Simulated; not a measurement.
Predict the output of the script below (Python API).

Contents of `c3h8bo.xyz`:
```text
13

C    -1.25750    0.97320    0.02650
B     0.00080   -0.00020    0.00000
C     1.45660    0.60740    0.24880
C    -0.24340   -1.55590   -0.27590
O     0.95700   -2.26590   -0.26590
H    -1.77430    0.93600   -0.95460
H    -1.95850    0.64950    0.82330
H    -0.93460    2.01580    0.22800
H     2.23990   -0.17560    0.20380
H     1.67070    1.37220   -0.52600
H     1.48680    1.08620    1.24920
H    -0.72990   -1.67840   -1.26560
H    -0.91370   -1.96420    0.50840
```

Script `energy_c3h8bo.py`:
```python
"""Single point of C3H8BO in a Gaussian basis."""

import dft as az
import numpy as np
import pandas as pd

BASIS_SET = "def2-SVP"


def main() -> None:
    c3h8bo = az.Crystal.molecule_from_extxyz("c3h8bo.xyz")

    model = c3h8bo.calculation()
    model = model.basis(gaussian=BASIS_SET)
    model = model.functional(az.LibraryFunctional("wB97X"))
    model = model.spin("collinear", total=1).forces()
    out = model.run(threads=1, pin="off")
    data = out.report

    print("reference energy %16.6f eV" % data["reference_energy_ev"])
    print("total energy     %16.6f eV" % data["free_energy_ev"])
    print("occupied orbitals outside the frozen core (up, down):", data["n_occupied"], " frozen:", data["n_frozen"], " virtual:", data["n_virtual"])

    state = data["mean_field"]["state"]
    print(f"mean field: {state['energy']['hartree']:.7f} Ha, <S^2> = {abs(state['spin_squared']):.4f}, stability: {state.get('stability', {}).get('kind')}")

    symbols = [site.symbol for site in c3h8bo.cartesian_sites]
    forces = np.array(data["forces_ev_ang"])
    print("largest force", round(float(np.linalg.norm(forces, axis=1).max()), 4), "eV/A, rms", round(float(np.sqrt((forces ** 2).mean())), 4))

    charges = data["charge_distribution"]
    table = pd.DataFrame({"atom": symbols, "mulliken": charges["mulliken_charges_e"], "lowdin": charges["lowdin_charges_e"]})
    print(table.round(3).to_string())
    print("dipole (e A):", np.round(charges["dipole_moment_e_ang"], 4) + 0.0)


if __name__ == "__main__":
    main()
```

```console
$ python energy_c3h8bo.py
reference energy     -5957.202103 eV
total energy         -5957.202103 eV
occupied orbitals outside the frozen core (up, down): [20, 19]  frozen: 0  virtual: [90, 91]
mean field: -218.9231394 Ha, <S^2> = 0.7536, stability: minimum
largest force 2.0789 eV/A, rms 0.4686
   atom  mulliken  lowdin
0     C    -0.109   0.026
1     B    -0.096  -0.318
2     C    -0.119   0.022
3     C     0.137  -0.021
4     O    -0.268   0.026
5     H     0.061   0.043
6     H     0.061   0.043
7     H     0.046   0.025
8     H     0.061   0.020
9     H     0.061   0.045
10    H     0.061   0.045
11    H     0.052   0.023
12    H     0.052   0.023
dipole (e A): [-0.3638  0.3354  0.0163]
```

Notes:
- Total energies depend on the basis set; only differences at equal settings carry meaning.
- The geometry is a force-field or estimated start, not a minimum of this method, and the basis set is short of its limit.
- The run takes the species as open-shell (spin multiplicity 2), which needn't be its ground state.
- The Löwdin charges here are taken after orthogonalising the functions within each atom; they differ from plain Löwdin charges, and their signs can be unphysical.
- Run time: 68 s on 1 thread of AMD EPYC 7B13 (Zen 3), with other jobs on the host, peak memory 0.57 GiB.
